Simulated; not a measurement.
# SrB: one candidate structure, part 2 of 3

Where does SrB go from the start given, FeSi (B20) type (P2_13, No. 198)?

DFT PBE, scalar-relativistic, plane waves, PAW.

**4. Relaxing cell and atoms (candidate A)**

Contents of input.yaml:

```yaml
crystal:
  lattice:
    - [5.6839634546, 0.0, 0.0]
    - [0.0, 5.6839634546, 0.0]
    - [0.0, 0.0, 5.6839634546]
  atoms:
    - { symbol: Sr, position: [0.1959764048, 0.1959764048, 0.1959764048] }
    - { symbol: Sr, position: [0.3040235952, 0.8040235952, 0.6959764048] }
    - { symbol: Sr, position: [0.6959764048, 0.3040235952, 0.8040235952] }
    - { symbol: Sr, position: [0.8040235952, 0.6959764048, 0.3040235952] }
    - { symbol: B, position: [0.8231463781, 0.8231463781, 0.8231463781] }
    - { symbol: B, position: [0.6768536219, 0.1768536219, 0.3231463781] }
    - { symbol: B, position: [0.3231463781, 0.6768536219, 0.1768536219] }
    - { symbol: B, position: [0.1768536219, 0.3231463781, 0.6768536219] }
basis:
  ecutwfc: 420
kpoints:
  mp_grid: { grid: [8, 8, 8] }
hamiltonian:
  xc: pbe
scf:
  occupations: { method: gaussian, width: 0.1 }
output:
  forces: true
  stress: true
  eigenvalues: true
relax:
  adjacent_minimum: "off"
  f_tol: 0.01
  max_steps: 80
  cell: { stress_tol: 0.05 }
```

Command:

```sh
> dft run input.yaml --threads 1 --pin off --max-ram 2560MiB --backend cpu --events-out ev --progress --plain --runs-dir out
```

Output:

```text
Warning: RAYON_NUM_THREADS=1 ignored (pool sized by the plan → 1); use --threads N
Engine: dft, aarch64-unknown-linux-gnu
Pseudopotentials: kind: paw
Pseudopotential: Sr, paw, valence charge 10, recommended cutoff 420 eV (normal), Sr.paw
Pseudopotential: B, paw, valence charge 3, recommended cutoff 420 eV (normal), B.paw
Functional definition: PBE
  parameter kappa = 0.804
  parameter beta = 0.06672455060314922
  exchange = pbe_x(kappa = kappa, mu = beta*pi^2/3)
  correlation = pbe_c(beta = beta)
Crystal: 8 atoms, lattice volume = 183.634 Å³
Basis set: ecut = 420 eV, 3695 PW (Γ), exchange–correlation on 80×80×80 points (8 copies of the dense FFT grid, shifted against one another)
Bands: 34, of which v1, the nominal top of the filled ones, is band 26 counted from 1 (25 counted from 0)
Symmetry: 12 space group operations
Space group: P213 (ITA 198), of the structure as read, at distance tolerance 5.7e-5 Å
k-points: 45 of 512 (time reversal used)
Non-local potential: Sr, projectors of the file, l = 0: 3, l = 1: 2, l = 2: 2
Non-local potential: B, projectors of the file, l = 0: 2, l = 1: 2, l = 2: 1
PAW form: soft (Blöchl's): semilocal exchange-correlation on the pseudo side does not see the compensation charge
PAW one-centre angular grid: Sr, 110 points (default); XC on 64 Gauss nodes
PAW one-centre angular grid: B, 110 points (default); XC on 64 Gauss nodes
Initial density: superposition of atomic densities (neutral atoms: chi_scale 0, normalization atom), corrected by the library's trained network
Initial wavefunctions: pseudopotential atomic-orbital guess
Functional: x = pbe(κ = 0.804, μ = 0.2195149727645171), c = pbe(β = 0.06672455060314922)
SCF iter   1: F=—  HF=-14791.734337 eV  |F-HF|=—  |Δ(HF+E_count)|=         —  Δρ=1.52e-3  dr2=2.94e-3  ethr=1.77e-3  ⟨swp⟩=11.0  Hψ=8739  notcnv=0
preconditioner: auto → Kerker (q_TF=auto, 2.211 Å⁻¹)  [metal: Δε(μ)=0.009 eV  Ē_g=11.741 eV  σ=0.100 eV  W_gap=0.05  n_scr=32 (ndim 8)  ℏωp=18.2 eV  f_vac=0.000  D(μ)=6.56/eV (n_scr^D=56)]
SCF iter   2: F=—  HF=-14791.736876 eV  |F-HF|=—  |Δ(HF+E_count)|=   2.54e-3  Δρ=1.01e-3  dr2=1.31e-3  ethr=5.66e-6  ⟨swp⟩=2.5  Hψ=3128  notcnv=0
SCF iter   3: F=—  HF=-14791.737805 eV  |F-HF|=—  |Δ(HF+E_count)|=   9.29e-4  Δρ=3.29e-4  dr2=1.76e-4  ethr=2.52e-6  ⟨swp⟩=2.0  Hψ=2438  notcnv=0
SCF iter   4: F=—  HF=-14791.737775 eV  |F-HF|=—  |Δ(HF+E_count)|=   3.01e-5  Δρ=1.77e-4  dr2=6.64e-5  ethr=3.38e-7  ⟨swp⟩=1.2  Hψ=1607  notcnv=0
SCF iter   5: F=—  HF=-14791.737729 eV  |F-HF|=—  |Δ(HF+E_count)|=   4.56e-5  Δρ=3.38e-5  dr2=1.65e-6  ethr=1.28e-7  ⟨swp⟩=2.0  Hψ=2435  notcnv=0
SCF iter   6: F=—  HF=-14791.737729 eV  |F-HF|=—  |Δ(HF+E_count)|=   7.11e-8  Δρ=7.03e-6  dr2=1.11e-7  ethr=3.17e-9  ⟨swp⟩=2.0  Hψ=2627  notcnv=0
SCF iter   7: F=-14791.737729 eV  HF=-14791.737729 eV  |F-HF|=3.64e-9  |Δ(HF+E_count)|=   3.37e-8  Δρ=2.35e-6  dr2=7.22e-9  ethr=1.92e-10  ⟨swp⟩=11.0  Hψ=7379  notcnv=0
SCF 1 converged in 7 iterations: F = -14791.737729 eV  dr2 = 7.22e-9
relax step   1: F+E_penalty+E_count = -14791.73772914 eV  Δ(F+E_penalty+E_count) = +0.000e0 eV  max|allowed force component| = 1.256e-2 eV/Å  Δτ_max = 0.0000 Å  P = +0.260 GPa  Ω = 183.634 Å³  (7 SCF iters, dr2 threshold 1.00e-7 eV, accepted)
Crystal: 8 atoms, lattice volume = 186.137 Å³
Basis set: ecut = 420 eV, 3743 PW (Γ), exchange–correlation on 80×80×80 points (8 copies of the dense FFT grid, shifted against one another)
Initial density: handed on by an earlier stage of this run
Initial wavefunctions: those handed on with the density
iter 1 solved again at ethr=1.42e-6 eV; its pass at ethr=3.10e-3 eV (dr2=7.39e-4 eV) is discarded
SCF iter   1: F=—  HF=-14791.737147 eV  |F-HF|=—  |Δ(HF+E_count)|=         —  Δρ=4.92e-4  dr2=6.89e-4  ethr=1.42e-6  ⟨swp⟩=3.0  Hψ=8482  notcnv=0
preconditioner: auto → Kerker (q_TF=auto, 2.206 Å⁻¹)  [metal: Δε(μ)=0.010 eV  Ē_g=11.764 eV  σ=0.100 eV  W_gap=0.06  n_scr=32 (ndim 8)  ℏωp=18.1 eV  f_vac=0.000  D(μ)=6.66/eV (n_scr^D=56)]
SCF iter   2: F=—  HF=-14791.737048 eV  |F-HF|=—  |Δ(HF+E_count)|=   9.89e-5  Δρ=2.69e-4  dr2=2.39e-4  ethr=1.32e-6  ⟨swp⟩=1.6  Hψ=1573  notcnv=0
SCF iter   3: F=—  HF=-14791.737013 eV  |F-HF|=—  |Δ(HF+E_count)|=   3.51e-5  Δρ=6.08e-5  dr2=1.57e-5  ethr=4.60e-7  ⟨swp⟩=2.0  Hψ=1963  notcnv=0
SCF iter   4: F=—  HF=-14791.736984 eV  |F-HF|=—  |Δ(HF+E_count)|=   2.94e-5  Δρ=1.55e-5  dr2=5.26e-7  ethr=3.02e-8  ⟨swp⟩=3.0  Hψ=2587  notcnv=0
iter 5 did not close the SCF: its close was put off for the readings that it lacked (scf_convergence_deferred on its scf_iter line)
SCF iter   5: F=-14791.736984 eV  HF=-14791.736984 eV  |F-HF|=6.85e-9  |Δ(HF+E_count)|=   4.47e-8  Δρ=2.86e-6  dr2=1.92e-8  ethr=1.01e-9  ⟨swp⟩=2.0  Hψ=2005  notcnv=0
SCF iter   6: F=-14791.736984 eV  HF=-14791.736984 eV  |F-HF|=6.78e-10  |Δ(HF+E_count)|=   9.36e-9  Δρ=8.46e-7  dr2=1.43e-9  ethr=3.69e-11  ⟨swp⟩=2.4  Hψ=5217  notcnv=0
SCF 2 converged in 6 iterations: F = -14791.736984 eV  dr2 = 1.43e-9
relax step   2: F+E_penalty+E_count = -14791.73698401 eV  Δ(F+E_penalty+E_count) = +7.451e-4 eV  max|allowed force component| = 2.299e-2 eV/Å  Δτ_max = 0.0069 Å  P = -0.269 GPa  Ω = 186.137 Å³  energy of the carried Pulay correction = -5.683e-4 eV  (6 SCF iters, dr2 threshold 1.70e-7 eV, rejected (line search))
Crystal: 8 atoms, lattice volume = 184.860 Å³
iter 1 solved again at ethr=5.39e-7 eV; its pass at ethr=3.10e-3 eV (dr2=2.80e-4 eV) is discarded
SCF iter   1: F=—  HF=-14791.738877 eV  |F-HF|=—  |Δ(HF+E_count)|=         —  Δρ=3.39e-4  dr2=2.84e-4  ethr=5.39e-7  ⟨swp⟩=3.0  Hψ=8513  notcnv=0
preconditioner: auto → Kerker (q_TF=auto, 2.208 Å⁻¹)  [metal: Δε(μ)=0.012 eV  Ē_g=11.754 eV  σ=0.100 eV  W_gap=0.07  n_scr=32 (ndim 8)  ℏωp=18.1 eV  f_vac=0.000  D(μ)=6.63/eV (n_scr^D=56)]
SCF iter   2: F=—  HF=-14791.738817 eV  |F-HF|=—  |Δ(HF+E_count)|=   5.99e-5  Δρ=1.80e-4  dr2=9.46e-5  ethr=5.39e-7  ⟨swp⟩=1.3  Hψ=1554  notcnv=0
SCF iter   3: F=—  HF=-14791.738744 eV  |F-HF|=—  |Δ(HF+E_count)|=   7.28e-5  Δρ=3.05e-5  dr2=3.36e-6  ethr=1.82e-7  ⟨swp⟩=2.0  Hψ=1984  notcnv=0
SCF iter   4: F=—  HF=-14791.738759 eV  |F-HF|=—  |Δ(HF+E_count)|=   1.49e-5  Δρ=7.28e-6  dr2=1.44e-7  ethr=6.47e-9  ⟨swp⟩=2.9  Hψ=2589  notcnv=0
SCF iter   5: F=—  HF=-14791.738759 eV  |F-HF|=—  |Δ(HF+E_count)|=   3.69e-8  Δρ=1.70e-6  dr2=6.86e-9  ethr=2.78e-10  ⟨swp⟩=2.3  Hψ=2484  notcnv=0
SCF iter   6: F=—  HF=-14791.738759 eV  |F-HF|=—  |Δ(HF+E_count)|=   2.00e-9  Δρ=4.68e-7  dr2=5.08e-10  ethr=1.32e-11  ⟨swp⟩=3.0  Hψ=2924  notcnv=0
SCF iter   7: F=-14791.738759 eV  HF=-14791.738759 eV  |F-HF|=7.28e-12  |Δ(HF+E_count)|=  1.75e-10  Δρ=9.07e-8  dr2=1.78e-11  ethr=1.00e-12  ⟨swp⟩=5.6  Hψ=6048  notcnv=0
SCF 3 converged in 7 iterations: F = -14791.738759 eV  dr2 = 1.78e-11
relax step   3: F+E_penalty+E_count = -14791.73875944 eV  Δ(F+E_penalty+E_count) = -1.030e-3 eV  max|allowed force component| = 2.479e-3 eV/Å  Δτ_max = 0.0074 Å  P = +0.041 GPa  Ω = 184.860 Å³  energy of the carried Pulay correction = -2.792e-4 eV  (7 SCF iters, accepted)
Crystal: 8 atoms, lattice volume = 185.411 Å³
iter 1 solved again at ethr=3.12e-7 eV; its pass at ethr=3.10e-3 eV (dr2=1.62e-4 eV) is discarded
SCF iter   1: F=—  HF=-14791.738674 eV  |F-HF|=—  |Δ(HF+E_count)|=         —  Δρ=3.95e-4  dr2=2.00e-4  ethr=3.12e-7  ⟨swp⟩=4.0  Hψ=9631  notcnv=0
preconditioner: auto → Kerker (q_TF=auto, 2.207 Å⁻¹)  [metal: Δε(μ)=0.020 eV  Ē_g=11.756 eV  σ=0.100 eV  W_gap=0.11  n_scr=32 (ndim 8)  ℏωp=18.1 eV  f_vac=0.000  D(μ)=6.64/eV (n_scr^D=56)]
SCF iter   2: F=—  HF=-14791.738664 eV  |F-HF|=—  |Δ(HF+E_count)|=   9.79e-6  Δρ=2.27e-4  dr2=8.02e-5  ethr=3.12e-7  ⟨swp⟩=1.0  Hψ=1530  notcnv=0
SCF iter   3: F=—  HF=-14791.738596 eV  |F-HF|=—  |Δ(HF+E_count)|=   6.74e-5  Δρ=3.69e-5  dr2=4.19e-6  ethr=1.54e-7  ⟨swp⟩=2.3  Hψ=2616  notcnv=0
SCF iter   4: F=—  HF=-14791.738605 eV  |F-HF|=—  |Δ(HF+E_count)|=   8.59e-6  Δρ=8.21e-6  dr2=1.65e-7  ethr=8.05e-9  ⟨swp⟩=2.5  Hψ=2704  notcnv=0
SCF iter   5: F=—  HF=-14791.738605 eV  |F-HF|=—  |Δ(HF+E_count)|=   3.20e-8  Δρ=2.21e-6  dr2=1.20e-8  ethr=3.17e-10  ⟨swp⟩=2.0  Hψ=2740  notcnv=0
SCF iter   6: F=—  HF=-14791.738605 eV  |F-HF|=—  |Δ(HF+E_count)|=   4.43e-9  Δρ=5.36e-7  dr2=6.27e-10  ethr=2.31e-11  ⟨swp⟩=2.8  Hψ=2522  notcnv=0
SCF iter   7: F=-14791.738605 eV  HF=-14791.738605 eV  |F-HF|=1.46e-11  |Δ(HF+E_count)|=  3.35e-10  Δρ=1.23e-7  dr2=3.01e-11  ethr=1.00e-12  ⟨swp⟩=5.9  Hψ=6563  notcnv=0
SCF 4 converged in 7 iterations: F = -14791.738605 eV  dr2 = 3.01e-11
relax step   4: F+E_penalty+E_count = -14791.73860508 eV  Δ(F+E_penalty+E_count) = +1.544e-4 eV  max|allowed force component| = 5.145e-3 eV/Å  Δτ_max = 0.0100 Å  P = +0.017 GPa  Ω = 185.411 Å³  energy of the carried Pulay correction = -4.043e-4 eV  (7 SCF iters, accepted)
Initial wavefunctions: pseudopotential atomic-orbital guess (no wavefunctions were taken with the density)
iter 1 solved again at ethr=7.03e-7 eV; its pass at ethr=3.10e-3 eV (dr2=3.66e-4 eV) is discarded
SCF iter   1: F=—  HF=-14791.739081 eV  |F-HF|=—  |Δ(HF+E_count)|=         —  Δρ=8.28e-6  dr2=2.48e-8  ethr=7.03e-7  ⟨swp⟩=3.4  Hψ=12888  notcnv=0
eigensolver tolerance schedule: the retry pair's looser diagonalisation over-reported the residual by 14752.97 of it (diagonalisation noise at an unbounded share of the residual, at the tolerance the schedule requests for it); recorded, not acted on — ethr = c·dr2/N_el stays at c = 1.0e-1
preconditioner: auto → Kerker (q_TF=auto, 2.207 Å⁻¹)  [metal: Δε(μ)=0.021 eV  Ē_g=11.755 eV  σ=0.100 eV  W_gap=0.12  n_scr=32 (ndim 8)  ℏωp=18.1 eV  f_vac=0.000  D(μ)=6.64/eV (n_scr^D=56)]
SCF iter   2: F=—  HF=-14791.739030 eV  |F-HF|=—  |Δ(HF+E_count)|=   5.07e-5  Δρ=4.65e-6  dr2=4.71e-9  ethr=4.77e-11  ⟨swp⟩=3.9  Hψ=4396  notcnv=0
SCF iter   3: F=—  HF=-14791.739030 eV  |F-HF|=—  |Δ(HF+E_count)|=   6.89e-8  Δρ=2.19e-6  dr2=1.33e-9  ethr=9.05e-12  ⟨swp⟩=2.0  Hψ=1992  notcnv=0
iter 4 did not close the SCF: its close was put off for the readings that it lacked (scf_convergence_deferred on its scf_iter line)
SCF iter   4: F=-14791.739030 eV  HF=-14791.739030 eV  |F-HF|=2.36e-11  |Δ(HF+E_count)|=   1.80e-8  Δρ=1.34e-7  dr2=4.58e-11  ethr=2.56e-12  ⟨swp⟩=2.0  Hψ=2055  notcnv=0
iter 5 did not close the SCF: its close was put off for the readings that it lacked (scf_convergence_deferred on its scf_iter line)
SCF iter   5: F=-14791.739030 eV  HF=-14791.739030 eV  |F-HF|=1.82e-12  |Δ(HF+E_count)|=  5.46e-12  Δρ=4.54e-8  dr2=4.71e-12  ethr=1.00e-12  ⟨swp⟩=1.0  Hψ=1530  notcnv=0
iter 6 did not close the SCF: its close was put off for the readings that it lacked (scf_convergence_deferred on its scf_iter line)
SCF iter   6: F=-14791.739030 eV  HF=-14791.739030 eV  |F-HF|=3.64e-12  |Δ(HF+E_count)|=  3.64e-12  Δρ=1.56e-8  dr2=7.61e-13  ethr=1.00e-12  ⟨swp⟩=1.0  Hψ=1530  notcnv=0
iter 7 did not close the SCF: its close was put off for the readings that it lacked (scf_convergence_deferred on its scf_iter line)
SCF iter   7: F=-14791.739030 eV  HF=-14791.739030 eV  |F-HF|=0.00e0  |Δ(HF+E_count)|=  5.46e-12  Δρ=2.42e-9  dr2=8.31e-15  ethr=1.00e-12  ⟨swp⟩=1.0  Hψ=1530  notcnv=0
SCF iter   8: F=-14791.739030 eV  HF=-14791.739030 eV  |F-HF|=1.09e-11  |Δ(HF+E_count)|=    0.00e0  Δρ=5.76e-10  dr2=4.84e-16  ethr=1.00e-12  ⟨swp⟩=2.6  Hψ=4012  notcnv=0
SCF 5 converged in 8 iterations: F = -14791.739030 eV  dr2 = 4.84e-16
relax step   5: F+E_penalty+E_count = -14791.73903048 eV  Δ(F+E_penalty+E_count) = -4.254e-4 eV  max|allowed force component| = 5.144e-3 eV/Å  Δτ_max = 0.0000 Å  P = +0.019 GPa  Ω = 185.411 Å³  stress off target by 1.91e-2 GPa  SCF on the basis re-selected at this cell (its energy is not comparable with the rows above)  (8 SCF iters)
basis re-selected at this cell: Δ(F+E_penalty+E_count) = -4.254e-4 eV, ΔP = +0.002 GPa vs the last step (what re-selecting the basis moved, of the pressure what is left beyond the Pulay correction that the steps carried, after the strain that the cell walked since its last selection, with what the two solves' SCF thresholds leave and, on support functions, any second-order correction that the steps lacked; it is no measure of the basis error at this ecutwfc). This SCF's stress stands 1.91e-2 GPa from its target on what of the cell is left free (relax.cell.stress_tol is 5.00e-2 GPa) and its largest allowed force component is 5.14e-3 eV/Å (relax.f_tol is 1.00e-2 eV/Å): within both
SCF converged after 8 iterations
Free energy (F): -14791.739030 eV
Harris-Foulkes:  -14791.739030 eV  (|F-HF|=1.09e-11)
Internal energy: -14791.705830 eV  (E = F + TS)
E sigma→0 (E₀):  -14791.722430 eV
Entropy (-TS):   -0.033200 eV (-4.150 meV/atom)
Fermi energy:    7.045728 eV
--- Per-component energies (eV) ---
  E_band       = -369.019561
  E_kinetic    = 1137.716328
  E_local      = -2659.613042  (includes V_loc(G=0)·N_el)
  E_nonlocal   = 865.422212
  E_hartree    = 621.929927
  E_xc         = -809.177346
  E_vxc        = -784.208493  (∫ρ·V_xc dr)
  E_paw        = -11092.064441  (= ΣΔE_a)
  E_vpaw       = -172.196408  (= ΣTr[D̂ρ^β])
  E_aug_tail   = -0.000011  (compensation charges beyond the density's cutoff)
  E_ewald      = -2855.919457
  E_smearing   = -0.033200  (= −TS)
  E_closure    = -0.000000  (closes the sum)
  Σ components = -14791.739030   (vs F -14791.739030, Δ=0.00e0)
--- Forces (eV/Å), atoms counted from 1 ---
  atom   1  Sr    -0.00514406    -0.00514406    -0.00514406
  atom   2  Sr     0.00514406     0.00514406    -0.00514406
  atom   3  Sr    -0.00514406     0.00514406     0.00514406
  atom   4  Sr     0.00514406    -0.00514406     0.00514406
  atom   5  B      0.00134305     0.00134305     0.00134305
  atom   6  B     -0.00134305    -0.00134305     0.00134305
  atom   7  B      0.00134305    -0.00134305    -0.00134305
  atom   8  B     -0.00134305     0.00134305    -0.00134305
  max |Σ_I F_I| component: 1.16e-16 eV/Å
--- Stress (GPa, compression-positive) ---
        0.019149      -0.000000      -0.000000
       -0.000000       0.019149       0.000000
       -0.000000       0.000000       0.019149
  P = ⅓ Tr σ = 0.0191 GPa (0.191 kbar)
--- Band table (eV; the first three rows and the last of 45) ---
  k-point 0: bands = ["-27.7030", "-27.6293", "-27.6293", "-27.6293", "-10.0241", "-10.0241", "-10.0241", "-9.7867", "-9.7867", "-9.7867", "-9.7321", "-9.7321", "-9.6032", "-9.5569", "-9.5569", "-9.5569", "0.0812", "1.7321", "1.7321", "1.7321", "6.1880", "6.1880", "6.1880", "6.7591", "6.7591", "6.7591", "7.7429", "7.7429", "8.3129", "8.6921", "8.6921", "8.6921", "9.6757", "9.6757"]
  k-point 1: bands = ["-27.7007", "-27.6368", "-27.6288", "-27.6245", "-10.0340", "-10.0236", "-9.9953", "-9.8359", "-9.8028", "-9.7410", "-9.7293", "-9.7193", "-9.6103", "-9.5654", "-9.5613", "-9.5601", "0.1585", "1.6468", "1.7747", "1.8308", "6.0260", "6.2094", "6.2839", "6.4496", "6.6188", "7.1189", "7.6378", "7.8361", "8.2612", "8.5044", "8.6032", "8.7275", "9.5905", "9.6270"]
  k-point 2: bands = ["-27.6941", "-27.6470", "-27.6273", "-27.6223", "-10.0269", "-10.0213", "-9.9509", "-9.8782", "-9.8357", "-9.7261", "-9.7060", "-9.6997", "-9.6321", "-9.5786", "-9.5740", "-9.5684", "0.3757", "1.5305", "1.8837", "1.9487", "5.8442", "6.2450", "6.2629", "6.3532", "6.3801", "7.2896", "7.3663", "7.8346", "8.0797", "8.3673", "8.4162", "8.7203", "9.4389", "9.5733"]
  k-point 44: bands = ["-27.6476", "-27.6476", "-27.6476", "-27.6476", "-10.0884", "-10.0884", "-10.0884", "-10.0884", "-9.6178", "-9.6178", "-9.6178", "-9.6178", "-9.6086", "-9.6086", "-9.6086", "-9.6086", "2.0787", "2.0787", "2.0787", "2.0787", "4.9958", "4.9958", "4.9958", "4.9958", "7.3672", "7.3672", "7.3672", "7.3672", "7.3960", "7.3960", "7.3960", "7.3960", "11.0685", "11.0685"]
--- Relaxed structure (4 steps of the walk, 3 accepted, 1 SCFs on fresh bases) ---
  F+E_penalty+E_count = -14791.73903048 eV   max|allowed force component| = 5.144e-3 eV/Å   (the final SCF, on the basis selected at the relaxed cell)
  cell:  # Å, volume = 185.4110 Å³
    - [5.702235804599469, 3.081487911019577e-33, 6.419766481290786e-34]
    - [3.3382785702712086e-33, 5.702235804599469, -6.419766481290786e-35]
    - [6.419766481290786e-34, -6.419766481290786e-35, 5.702235804599469]
  atoms:
    - { symbol: Sr, position: [0.1969516635317401, 0.1969516635317401, 0.1969516635317401] }
    - { symbol: Sr, position: [0.30304833646825985, 0.8030483364682598, 0.69695166353174] }
    - { symbol: Sr, position: [0.69695166353174, 0.30304833646825985, 0.8030483364682598] }
    - { symbol: Sr, position: [0.8030483364682598, 0.69695166353174, 0.30304833646825985] }
    - { symbol: B, position: [0.8213786536113206, 0.8213786536113206, 0.8213786536113206] }
    - { symbol: B, position: [0.6786213463886792, 0.17862134638867927, 0.32137865361132073] }
    - { symbol: B, position: [0.32137865361132073, 0.6786213463886792, 0.17862134638867927] }
    - { symbol: B, position: [0.17862134638867927, 0.32137865361132073, 0.6786213463886792] }
```

Run time: 2.4 min. Hardware: 1 thread of Arm Neoverse V2, shared host; peak memory 0.49 GiB.

The steps of the relaxation:

| step | E - E(step 1) (eV/cell) | largest force component (eV/Å) | pressure (GPa) | volume (Å³) |
| --- | --- | --- | --- | --- |
| 1 | 0.0000 | 0.0126 | 0.26 | 183.63 |
| 2 | 0.0007 | 0.0230 | -0.27 | 186.14 |
| 3 | -0.0010 | 0.0025 | 0.04 | 184.86 |
| 4 | -0.0009 | 0.0051 | 0.02 | 185.41 |
| 5 | -0.0013 | 0.0051 | 0.02 | 185.41 |

Step 1 is the start. Step 5 repeats the geometry before it on a plane-wave basis chosen anew for that cell, so its energy need not be comparable with the rows above. Step 2 was tried and not accepted.

|  | before | after | change |
| --- | --- | --- | --- |
| a (Å) | 5.684 | 5.702 | +0.3 % |
| b (Å) | 5.684 | 5.702 | +0.3 % |
| c (Å) | 5.684 | 5.702 | +0.3 % |
| volume (Å³/atom) | 22.95 | 23.18 | +1.0 % |
| shortest distance (Å) | 2.829 | 2.839 | +0.3 % |
| space group (0.01 Å) | P2_13 | P2_13 | same |

Forces and stress were held to the start's 12 operations: a distortion of lower symmetry was not tested.

**5. Stability test: the unmoved cell on a coarse mesh (candidate A)**

Contents of input.yaml:

```yaml
crystal:
  lattice:
    - [5.7022358046, 0.0, 0.0]
    - [0.0, 5.7022358046, 0.0]
    - [0.0, 0.0, 5.7022358046]
  atoms:
    - { symbol: Sr, position: [0.1969516635, 0.1969516635, 0.1969516635] }
    - { symbol: Sr, position: [0.3030483365, 0.8030483365, 0.6969516635] }
    - { symbol: Sr, position: [0.6969516635, 0.3030483365, 0.8030483365] }
    - { symbol: Sr, position: [0.8030483365, 0.6969516635, 0.3030483365] }
    - { symbol: B, position: [0.8213786536, 0.8213786536, 0.8213786536] }
    - { symbol: B, position: [0.6786213464, 0.1786213464, 0.3213786536] }
    - { symbol: B, position: [0.3213786536, 0.6786213464, 0.1786213464] }
    - { symbol: B, position: [0.1786213464, 0.3213786536, 0.6786213464] }
basis:
  ecutwfc: 420
kpoints:
  mp_grid: { grid: [4, 4, 4] }
hamiltonian:
  xc: pbe
scf:
  occupations: { method: gaussian, width: 0.1 }
output:
  forces: true
  stress: true
  eigenvalues: true
```

Command:

```sh
> dft run input.yaml --threads 1 --pin off --max-ram 2560MiB --backend cpu --events-out ev --progress --plain --runs-dir out
```

Output, cut to the lines that bear on the results:

```text
[...]
SCF converged after 7 iterations
Free energy (F): -14791.751529 eV
[...]
E sigma→0 (E₀):  -14791.736342 eV
Entropy (-TS):   -0.030375 eV (-3.797 meV/atom)
Fermi energy:    7.054641 eV
[...]
--- Forces (eV/Å), atoms counted from 1 ---
  atom   1  Sr     0.00804687     0.00804687     0.00804687
  atom   2  Sr    -0.00804687    -0.00804687     0.00804687
  atom   3  Sr     0.00804687    -0.00804687    -0.00804687
[...]
  atom   5  B      0.01550865     0.01550865     0.01550865
  atom   6  B     -0.01550865    -0.01550865     0.01550865
  atom   7  B      0.01550865    -0.01550865    -0.01550865
  atom   8  B     -0.01550865     0.01550865    -0.01550865
[...]
--- Stress (GPa, compression-positive) ---
       -0.097881       0.000000      -0.000000
        0.000000      -0.097881       0.000000
        0.000000      -0.000000      -0.097881
  P = ⅓ Tr σ = -0.0979 GPa (-0.979 kbar)
--- Band table (eV; the first three rows and the last of 11) ---
[...]
```

It took 6.9 s on 1 thread of Arm Neoverse V2, shared host; peak memory 0.35 GiB.

(Part 2 of 3 ends here.)
